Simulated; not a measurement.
**CdS: a closer look at a trial structure**

The task, for CdS: see whether it has a gap, which orbitals make up the states near it and how charge is shared, tighten the relaxation, compute its phonons and locate the band edges and the effective masses.

Method: DFT PBE, scalar-relativistic, plane waves, PAW.

## (1) Starting point

Symmetry: P3_221, No. 154, trigonal system. The conventional cell has a = 6.604 Å, b = 6.604 Å, c = 4.002 Å, α = 90.00°, β = 90.00°, γ = 120.00°. Around Cd (site symmetry 2) lie 4 S at 2.56 to 2.60 Å. S (site symmetry 2) is surrounded by 4 Cd at 2.56 to 2.60 Å.

Coordinates:

```cif
data_structure
_symmetry_space_group_name_H-M 'P 1'
_symmetry_Int_Tables_number 1
_cell_length_a 6.6037
_cell_length_b 6.6037
_cell_length_c 4.0021
_cell_angle_alpha 90.000
_cell_angle_beta 90.000
_cell_angle_gamma 120.000
_cell_volume 151.15
loop_
_atom_site_label
_atom_site_type_symbol
_atom_site_fract_x
_atom_site_fract_y
_atom_site_fract_z
_atom_site_occupancy
Cd1 Cd 0.62016 0.00000 0.66667 1
Cd2 Cd 0.00000 0.62016 0.33333 1
Cd3 Cd 0.37984 0.37984 0.00000 1
S1 S 0.36932 0.00000 0.16667 1
S2 S 0.00000 0.36932 0.83333 1
S3 S 0.63068 0.63068 0.50000 1
```

It is the end of an earlier relaxation with the same method, from a generated guess; it needn't be the stable form of this composition. At a tolerance of 0.02 Å it has space group P3_221 (No. 154); it has 25.19 Å³/atom, an uncorrected energy of -0.58 eV/atom over the elements.

## (2) Bands, states and charges

input.yaml

```yaml
crystal:
  lattice:
    - [6.6037307818, 0.0, 0.0]
    - [-3.3018653909, 5.7189986168, 0.0]
    - [0.0, 0.0, 4.0021471268]
  atoms:
    - { symbol: Cd, position: [0.6201617973, 0.0, 0.6666666667] }
    - { symbol: Cd, position: [0.0, 0.6201617973, 0.3333333333] }
    - { symbol: Cd, position: [0.3798382027, 0.3798382027, 0.0] }
    - { symbol: S, position: [0.3693234568, 0.0, 0.1666666667] }
    - { symbol: S, position: [0.0, 0.3693234568, 0.8333333333] }
    - { symbol: S, position: [0.6306765432, 0.6306765432, 0.5] }
basis:
  ecutwfc: 420
kpoints:
  mp_grid: { grid: [6, 6, 8] }
  band_path:
    path:
      - [[0.0, 0.0, 0.0], [0.5, 0.0, 0.0], [0.33333333, 0.33333333, 0.0], [0.0, 0.0, 0.0], [0.0, 0.0, 0.5], [0.5, 0.0, 0.5], [0.33333333, 0.33333333, 0.5], [0.0, 0.0, 0.5]]
      - [[0.5, 0.0, 0.5], [0.5, 0.0, 0.0]]
      - [[0.33333333, 0.33333333, 0.5], [0.33333333, 0.33333333, 0.0]]
    npoints: 14
hamiltonian:
  xc: pbe
scf:
  occupations: { method: gaussian, width: 0.02 }
  n_extra_bands: 15
output:
  forces: true
  stress: true
  eigenvalues: true
  populations: true
  dos: { projected: true, de: 0.02, nscf_kmesh: { grid: [9, 9, 12] } }
  bader: true
  write_density: true
  write_potential: true
  elf: true
  volumetric_format: npy
```

Run with:

```
> dft run input.yaml --threads 1 --pin off --max-ram 2560MiB --backend cpu --events-out ev --progress --plain --runs-dir out
```

The log of the run:

```text
Warning: RAYON_NUM_THREADS=1 ignored (pool sized by the plan → 1); use --threads N
scf.n_extra_bands = 15 over 39 filled bands (N_el = 78.0): the run solves 54 bands
Engine: dft, aarch64-unknown-linux-gnu
Pseudopotentials: kind: paw
Pseudopotential: Cd, paw, valence charge 20, recommended cutoff 420 eV (normal), Cd.paw
Pseudopotential: S, paw, valence charge 6, recommended cutoff 420 eV (normal), S.paw
Functional definition: PBE
  parameter kappa = 0.804
  parameter beta = 0.06672455060314922
  exchange = pbe_x(kappa = kappa, mu = beta*pi^2/3)
  correlation = pbe_c(beta = beta)
Crystal: 6 atoms, lattice volume = 151.148 Å³
Basis set: ecut = 420 eV, 2917 PW (Γ), exchange–correlation on 90×90×54 points (8 copies of the dense FFT grid, shifted against one another)
Bands: 54, of which v1, the nominal top of the filled ones, is band 39 counted from 1 (38 counted from 0)
Symmetry: 6 space group operations
Space group: P3221 (ITA 154), of the structure as read, at distance tolerance 5.3e-5 Å
k-points: 44 of 288 (time reversal used)
Non-local potential: Cd, projectors of the file, l = 0: 3, l = 1: 2, l = 2: 2, l = 3: 1
Non-local potential: S, projectors of the file, l = 0: 2, l = 1: 2, l = 2: 2
PAW form: soft (Blöchl's): semilocal exchange-correlation on the pseudo side does not see the compensation charge
PAW one-centre angular grid: Cd, 590 points (default); XC on 64 Gauss nodes
PAW one-centre angular grid: S, 110 points (default); XC on 64 Gauss nodes
Initial density: superposition of atomic densities (neutral atoms: chi_scale 0, normalization atom), corrected by the library's trained network
Initial wavefunctions: pseudopotential atomic-orbital guess
Functional: x = pbe(κ = 0.804, μ = 0.2195149727645171), c = pbe(β = 0.06672455060314922)
SCF iter   1: F=—  HF=-27473.027702 eV  |F-HF|=—  |Δ(HF+E_count)|=         —  Δρ=8.83e-4  dr2=2.11e-3  ethr=1.77e-3  ⟨swp⟩=6.1  Hψ=9486  notcnv=0  defer=153
preconditioner: auto → Resta (q_TF=auto, 2.443 Å⁻¹)  ε∞=3.9  [insulator: Δε(μ)=0.965 eV  Ē_g=13.042 eV  σ=0.020 eV  W_gap=1.00  n_scr=32 (ndim 8)  ℏωp=22.2 eV  f_vac=0.100  D(μ)=0.00/eV (n_scr^D=0)  ε∞_Penn≈3.9]
SCF iter   2: F=—  HF=-27473.029426 eV  |F-HF|=—  |Δ(HF+E_count)|=   1.72e-3  Δρ=5.22e-4  dr2=6.42e-4  ethr=2.70e-6  ⟨swp⟩=2.0  Hψ=3996  notcnv=0  defer=284
SCF iter   3: F=—  HF=-27473.029531 eV  |F-HF|=—  |Δ(HF+E_count)|=   1.04e-4  Δρ=2.59e-4  dr2=8.42e-5  ethr=8.24e-7  ⟨swp⟩=2.0  Hψ=3197  notcnv=0  defer=284
SCF iter   4: F=—  HF=-27473.029471 eV  |F-HF|=—  |Δ(HF+E_count)|=   5.96e-5  Δρ=8.40e-5  dr2=1.44e-5  ethr=1.08e-7  ⟨swp⟩=2.0  Hψ=3045  notcnv=0  defer=284
SCF iter   5: F=—  HF=-27473.029481 eV  |F-HF|=—  |Δ(HF+E_count)|=   1.03e-5  Δρ=3.67e-5  dr2=2.71e-6  ethr=1.84e-8  ⟨swp⟩=2.0  Hψ=3180  notcnv=0  defer=284
SCF iter   6: F=—  HF=-27473.029482 eV  |F-HF|=—  |Δ(HF+E_count)|=   5.89e-7  Δρ=1.01e-5  dr2=2.27e-7  ethr=3.48e-9  ⟨swp⟩=2.1  Hψ=3109  notcnv=0  defer=284
SCF iter   7: F=-27473.029483 eV  HF=-27473.029482 eV  |F-HF|=4.19e-8  |Δ(HF+E_count)|=   5.45e-7  Δρ=2.74e-6  dr2=1.52e-8  ethr=1.28e-10  ⟨swp⟩=15.1  Hψ=16903  notcnv=0
SCF 1 converged in 7 iterations: F = -27473.029483 eV  dr2 = 1.52e-8
NSCF: frozen V_eff on 129 k-points
NSCF: frozen V_eff on 119 k-points
SCF converged after 7 iterations
Free energy (F): -27473.029483 eV
Harris-Foulkes:  -27473.029482 eV  (|F-HF|=4.19e-8)
Internal energy: -27473.029483 eV  (E = F + TS)
E sigma→0 (E₀):  -27473.029483 eV
Fermi energy:    7.086209 eV
--- Per-component energies (eV) ---
  E_band       = -1535.183371
  E_kinetic    = 1832.375956
  E_local      = -12213.542434  (includes V_loc(G=0)·N_el)
  E_nonlocal   = 186.918228
  E_hartree    = 5610.638055
  E_xc         = -820.039033
  E_vxc        = -925.118593  (∫ρ·V_xc dr)
  E_paw        = -14051.941408  (= ΣΔE_a)
  E_vpaw       = -1637.094473  (= ΣTr[D̂ρ^β])
  E_aug_tail   = 0.000045  (compensation charges beyond the density's cutoff)
  E_ewald      = -8017.438891
  E_smearing   = -0.000000  (= −TS)
  E_closure    = -0.000000  (closes the sum)
  Σ components = -27473.029483   (vs F -27473.029483, Δ=0.00e0)
--- Forces (eV/Å), atoms counted from 1 ---
  atom   1  Cd    -0.00121784     0.00000000     0.00000000
  atom   2  Cd     0.00060892    -0.00105468    -0.00000000
  atom   3  Cd     0.00060892     0.00105468     0.00000000
  atom   4  S      0.00104373     0.00000000    -0.00000000
  atom   5  S     -0.00052186     0.00090390     0.00000000
  atom   6  S     -0.00052186    -0.00090390    -0.00000000
  max |Σ_I F_I| component: 4.16e-17 eV/Å
--- Stress (GPa, compression-positive) ---
        0.004606      -0.000000       0.000000
       -0.000000       0.004606       0.000000
        0.000000       0.000000      -0.006301
  P = ⅓ Tr σ = 0.0010 GPa (0.010 kbar)
--- Band table (eV; the first three rows and the last of 44) ---
  k-point 0: bands = ["-94.6546", "-94.6545", "-94.6545", "-55.7539", "-55.7535", "-55.7535", "-55.7182", "-55.7182", "-55.7180", "-55.7062", "-55.7060", "-55.7060", "-5.5280", "-4.9160", "-4.9160", "-1.0387", "-1.0387", "-0.8297", "-0.8288", "-0.7166", "-0.7166", "-0.6696", "-0.6523", "-0.6523", "-0.6265", "-0.6086", "-0.6086", "-0.4955", "-0.1110", "-0.1110", "2.8704", "2.8704", "3.1984", "4.8304", "5.8826", "5.8826", "6.5653", "6.5964", "6.5964", "7.5758", "11.0489", "11.0489", "12.3535", "12.3535", "13.0287", "13.1468", "14.2392", "14.2392", "15.3222", "15.4743", "15.4743", "16.2428", "17.0203", "17.0203"]
  k-point 1: bands = ["-94.6546", "-94.6545", "-94.6545", "-55.7539", "-55.7536", "-55.7535", "-55.7182", "-55.7181", "-55.7180", "-55.7063", "-55.7061", "-55.7059", "-5.4784", "-4.9173", "-4.8961", "-1.0212", "-1.0141", "-0.8394", "-0.7907", "-0.7288", "-0.7252", "-0.6823", "-0.6459", "-0.6308", "-0.6105", "-0.6060", "-0.6010", "-0.5178", "-0.1261", "-0.0570", "2.8396", "3.0308", "3.3011", "4.8076", "5.2387", "5.8304", "5.9182", "6.4411", "6.5618", "8.2876", "11.1765", "11.4069", "12.0363", "12.2988", "12.6438", "13.6091", "13.9718", "14.4965", "14.6623", "15.5071", "15.5873", "16.4004", "16.4405", "17.2977"]
  k-point 2: bands = ["-94.6546", "-94.6545", "-94.6545", "-55.7539", "-55.7537", "-55.7535", "-55.7182", "-55.7181", "-55.7180", "-55.7064", "-55.7062", "-55.7060", "-5.3468", "-4.9167", "-4.8613", "-0.9706", "-0.9595", "-0.8261", "-0.7550", "-0.7353", "-0.7326", "-0.6994", "-0.6347", "-0.6207", "-0.5914", "-0.5872", "-0.5598", "-0.5394", "-0.1275", "0.0263", "2.8610", "3.3496", "3.4931", "4.5283", "4.5665", "5.2502", "5.3786", "6.0549", "6.3565", "9.2612", "10.8663", "10.9464", "11.3371", "13.1228", "13.1297", "13.6924", "13.9438", "14.2805", "14.6482", "15.1125", "16.1724", "16.1808", "16.8583", "17.5500"]
  k-point 43: bands = ["-94.6546", "-94.6545", "-94.6545", "-55.7539", "-55.7537", "-55.7537", "-55.7181", "-55.7181", "-55.7180", "-55.7065", "-55.7063", "-55.7063", "-4.9485", "-4.9485", "-4.9421", "-0.9745", "-0.9066", "-0.9066", "-0.8299", "-0.7110", "-0.7110", "-0.6801", "-0.6306", "-0.6306", "-0.5019", "-0.5019", "-0.4802", "-0.2289", "-0.1304", "-0.1304", "2.3718", "3.0333", "3.0333", "4.8897", "4.8897", "5.4725", "5.4725", "5.6440", "5.6754", "9.9902", "9.9902", "10.6613", "11.6212", "13.0328", "13.0328", "13.4132", "13.5513", "13.5610", "13.5610", "14.6937", "14.6937", "17.7137", "17.7137", "17.7169"]
--- Löwdin populations: 6 sites ---
  site symbol       q [e]
     0     Cd     18.7498
     1     Cd     18.7498
     2     Cd     18.7498
     3      S      7.0603
     4      S      7.0603
     5      S      7.0603
  spilling = 0.007305 (of n_electrons = 78.000000)
--- Bader charges: 6 sites ---
  site symbol  charge [e]  shift [e]
     0     Cd      0.8615     0.0030
     1     Cd      0.8615     0.0030
     2     Cd      0.8615     0.0030
     3      S     -0.8615     0.0030
     4      S     -0.8615     0.0030
     5      S     -0.8615     0.0030
  estimated error of the sums over rays = 4.0e-4 e
```

It took 6.4 min on 1 thread of Arm Neoverse N1, shared host; peak memory 0.8 GiB.

By site:

```
atom  Löwdin electrons  Bader charge (e)  Bader volume (Å³)
 Cd1             18.75             +0.86               21.2
 Cd2             18.75             +0.86               21.2
 Cd3             18.75             +0.86               21.2
  S4              7.06             -0.86               29.1
  S5              7.06             -0.86               29.1
  S6              7.06             -0.86               29.1
```

The Löwdin counts miss 0.57 of the 78 electrons, which the atomic orbitals do not span, so they are no charges.

bands.tsv at the labelled points (eV, zero at the valence-band top; the bands nearest the gap):

```
point  band 36  band 37  band 38  band 39  band 40  band 41  band 42  band 43
    Γ    -0.72    -0.04    -0.01    -0.01     0.97     4.45     4.45     5.75
    M    -0.80    -0.70    -0.37    -0.26     3.14     3.27     3.63     5.41
    K    -0.90    -0.52    -0.31    -0.31     3.00     3.00     3.45     5.71
    Γ    -0.72    -0.04    -0.01    -0.01     0.97     4.45     4.45     5.75
    A    -1.85    -1.67    -1.08    -1.08     3.35     3.35     4.23     4.97
    L    -1.11    -0.96    -0.90    -0.59     2.78     3.83     4.47     4.78
    H    -1.13    -1.13    -0.96    -0.93     3.39     3.39     4.06     5.02
    A    -1.85    -1.67    -1.08    -1.08     3.35     3.35     4.23     4.97
    L    -1.11    -0.96    -0.90    -0.59     2.78     3.83     4.47     4.78
    M    -0.80    -0.70    -0.37    -0.26     3.14     3.27     3.63     5.41
    H    -1.13    -1.13    -0.96    -0.93     3.39     3.39     4.06     5.02
    K    -0.90    -0.52    -0.31    -0.31     3.00     3.00     3.45     5.71
```

Highest filled and lowest empty level along the path:

```
distance (1/Å)  highest filled (eV)  lowest empty (eV)
          0.00                -0.01               0.97
          0.16                -0.06               1.54
          0.31                -0.15               2.36
          0.47                -0.24               3.07
          0.59                -0.26               3.14
          0.69                -0.28               3.12
          0.78                -0.29               3.00
          0.87                -0.31               3.00
          1.05                -0.23               2.79
          1.23                -0.11               2.13
          1.41                -0.03               1.22
          1.61                -0.01               1.28
          1.84                -0.17               2.39
          2.06                -0.57               3.27
          2.29                -1.08               3.35
          2.44                -0.91               3.39
          2.60                -0.66               3.17
          2.76                -0.60               2.83
          2.88                -0.60               2.80
          2.97                -0.68               2.93
          3.06                -0.81               3.16
          3.15                -0.93               3.39
          3.33                -0.66               3.14
          3.51                -0.71               3.31
          3.70                -1.02               3.37
          3.84                -0.59               2.80
          4.07                -0.59               3.19
          4.29                -0.50               3.47
          4.52                -0.28               3.16
          4.68                -0.79               3.35
          4.91                -0.63               3.45
          5.13                -0.43               3.21
          5.36                -0.31               3.00
```

Counts of states by energy window (eV from the valence-band top), total and by projection:

| from | to | total | Cd 5s | Cd 4d | S 3p |
| --- | --- | --- | --- | --- | --- |
| -7 | -6 | 4.17 | 0.04 | 3.78 | 0.04 |
| -6 | -5 | 0.00 | 0.00 | 0.00 | 0.00 |
| -5 | -4 | 0.44 | 0.15 | 0.02 | 0.26 |
| -4 | -3 | 3.98 | 1.08 | 0.18 | 2.55 |
| -3 | -2 | 2.76 | 0.31 | 0.12 | 2.15 |
| -2 | -1 | 5.07 | 0.13 | 0.24 | 4.44 |
| -1 | 0 | 5.74 | 0.05 | 0.28 | 5.20 |
| 0 | 1 | 0.01 | 0.00 | 0.00 | 0.01 |
| 1 | 2 | 0.07 | 0.04 | 0.00 | 0.02 |
| 2 | 3 | 0.63 | 0.34 | 0.00 | 0.16 |
| 3 | 4 | 3.32 | 1.60 | 0.01 | 0.81 |
| 4 | 5 | 3.04 | 0.98 | 0.01 | 0.63 |
| 5 | 6 | 3.11 | 0.20 | 0.01 | 0.21 |

A further 56 or so states lie below the table's range.

Density in a lattice plane of the grid's cell (edges 6.60 and 4.00 Å, at 0.000 of the third edge), which holds Cd and S.

Values in e/Å³, 8 rows by 12 columns:
```
 0.01  0.01  0.04  0.13  0.28  0.35  0.41  1.38  1.21  0.24  0.05  0.02
 0.01  0.01  0.02  0.04  0.07  0.16  1.25 12.84 10.99  1.02  0.09  0.02
 0.01  0.01  0.01  0.03  0.05  0.15  1.69 18.07 15.48  1.36  0.10  0.02
 0.01  0.01  0.03  0.08  0.17  0.24  0.55  3.52  3.04  0.41  0.06  0.02
 0.01  0.02  0.08  0.30  0.70  0.75  0.41  0.29  0.21  0.08  0.03  0.01
 0.01  0.03  0.15  0.73  0.91  1.04  0.67  0.16  0.06  0.03  0.01  0.01
 0.01  0.03  0.17  0.81  0.64  0.82  0.73  0.16  0.05  0.02  0.01  0.01
 0.01  0.02  0.10  0.44  0.97  1.03  0.48  0.20  0.12  0.05  0.02  0.01
```
Columns run along the first of these edges and rows up along the second, over one cell in 12 and 8 even steps from the bottom left corner. Atoms in the plane (fractional): Cd at (0.62, 0.67), S at (0.37, 0.17).

ELF in the same plane.

Ten even steps from '0' (0.00) to '9' (0.91):
```
000135788986312222110000
000012455542134543211000
000000011111357765311000
000000000012469985311000
000000011111357765311000
000012455542134543211000
000135788986312222110000
000257898999842111100000
001368984369974100000000
001478971028985200000000
001368984369974100000000
000257899999842111100000
```
Columns run along the first of these edges and rows up along the second, over one cell in 24 and 12 even steps from the bottom left corner. Atoms in the plane (fractional): Cd at (0.62, 0.67), S at (0.37, 0.17).

Both are smooth fields of the valence electrons: close to the nuclei they are not physical.

The highest ELF values outside the cores: 0.89 in the shell around S, 0.8 Å from S; 0.88 on the S–Cd line, 0.8 Å from S.

## (3) A stricter relaxation, on the response runs' mesh and smearing

input.yaml

```yaml
crystal:
  lattice:
    - [6.6037307818, 0.0, 0.0]
    - [-3.3018653909, 5.7189986168, 0.0]
    - [0.0, 0.0, 4.0021471268]
  atoms:
    - { symbol: Cd, position: [0.6201617973, 0.0, 0.6666666667] }
    - { symbol: Cd, position: [0.0, 0.6201617973, 0.3333333333] }
    - { symbol: Cd, position: [0.3798382027, 0.3798382027, 0.0] }
    - { symbol: S, position: [0.3693234568, 0.0, 0.1666666667] }
    - { symbol: S, position: [0.0, 0.3693234568, 0.8333333333] }
    - { symbol: S, position: [0.6306765432, 0.6306765432, 0.5] }
basis:
  ecutwfc: 420
kpoints:
  mp_grid: { grid: [6, 6, 8] }
hamiltonian:
  xc: pbe
scf:
  occupations: { method: fixed }
output:
  forces: true
  stress: true
  eigenvalues: true
relax:
  adjacent_minimum: "off"
  f_tol: 0.001
  max_steps: 60
  cell: { stress_tol: 0.01 }
```

Run with:

```
> dft run input.yaml --threads 1 --pin off --max-ram 2560MiB --backend cpu --events-out ev --progress --plain --runs-dir out
```

The log of the run, cut to the lines that bear on the results:

```text
Warning: RAYON_NUM_THREADS=1 ignored (pool sized by the plan → 1); use --threads N
[...]
[... 4 set-up lines as earlier in the session ...]
[...]
Crystal: 6 atoms, lattice volume = 151.148 Å³
Basis set: ecut = 420 eV, 2917 PW (Γ), exchange–correlation on 90×90×54 points (8 copies of the dense FFT grid, shifted against one another)
Bands: 47, of which v1, the nominal top of the filled ones, is band 39 counted from 1 (38 counted from 0)
[... 2 set-up lines as earlier in the session ...]
k-points: 44 of 288 (time reversal used)
[...]
--- Relaxed structure (2 steps of the walk, 2 accepted, 1 SCFs on fresh bases) ---
  F+E_penalty+E_count = -27473.02948120 eV   max|allowed force component| = 4.973e-4 eV/Å   (the final SCF, on the basis selected at the relaxed cell)
  cell:  # Å, volume = 151.1505 Å³
    - [6.604017592773599, -5.173142958876994e-34, 6.54474018480075e-21]
    - [-3.3020087963867994, 5.719247002381293, -3.2723700923987207e-21]
    - [3.9663962677617135e-21, 1.1575934362496418e-33, 4.00186612855494]
  atoms:
    - { symbol: Cd, position: [0.6201484045174381, -2.1382117680737565e-50, 0.6666666666666666] }
    - { symbol: Cd, position: [-2.0020117612964284e-22, 0.6201484045174381, 0.33333333333333337] }
    - { symbol: Cd, position: [0.3798515954825618, 0.37985159548256175, -4.0890847052221673e-22] }
    - { symbol: S, position: [0.36932399987093395, 5.345529420184391e-51, 0.16666666666666666] }
    - { symbol: S, position: [-5.551165173419815e-17, 0.36932399987093384, 0.8333333333333334] }
    - { symbol: S, position: [0.6306760001290661, 0.630676000129066, 0.49999999999999994] }
```

Wall time 2.7 min (1 thread of Arm Neoverse N1, shared host); peak memory 0.49 GiB.

Relaxation path:

| step | energy from step 1 (eV/cell) | largest force component (eV/Å) | pressure (GPa) | volume (Å³) |
| --- | --- | --- | --- | --- |
| 1 | 0.0000 | 0.0012 | 0.00 | 151.15 |
| 2 | 0.0000 | 0.0005 | 0.00 | 151.15 |
| 3 | 0.0000 | 0.0005 | 0.00 | 151.15 |

Step 1 is the start. Step 3 repeats the geometry before it on a plane-wave basis chosen anew for that cell, so its energy need not be comparable with the rows above.

|  | before | after | change |
| --- | --- | --- | --- |
| a (Å) | 6.604 | 6.604 | 0.0 % |
| b (Å) | 6.604 | 6.604 | 0.0 % |
| c (Å) | 4.002 | 4.002 | 0.0 % |
| volume (Å³/atom) | 25.19 | 25.19 | 0.0 % |
| shortest distance (Å) | 2.563 | 2.563 | 0.0 % |
| space group (0.01 Å) | P3_221 | P3_221 | same |

Forces and stress were held to the start's 6 operations: a distortion of lower symmetry was not tested.

[end of part 1 of 2]
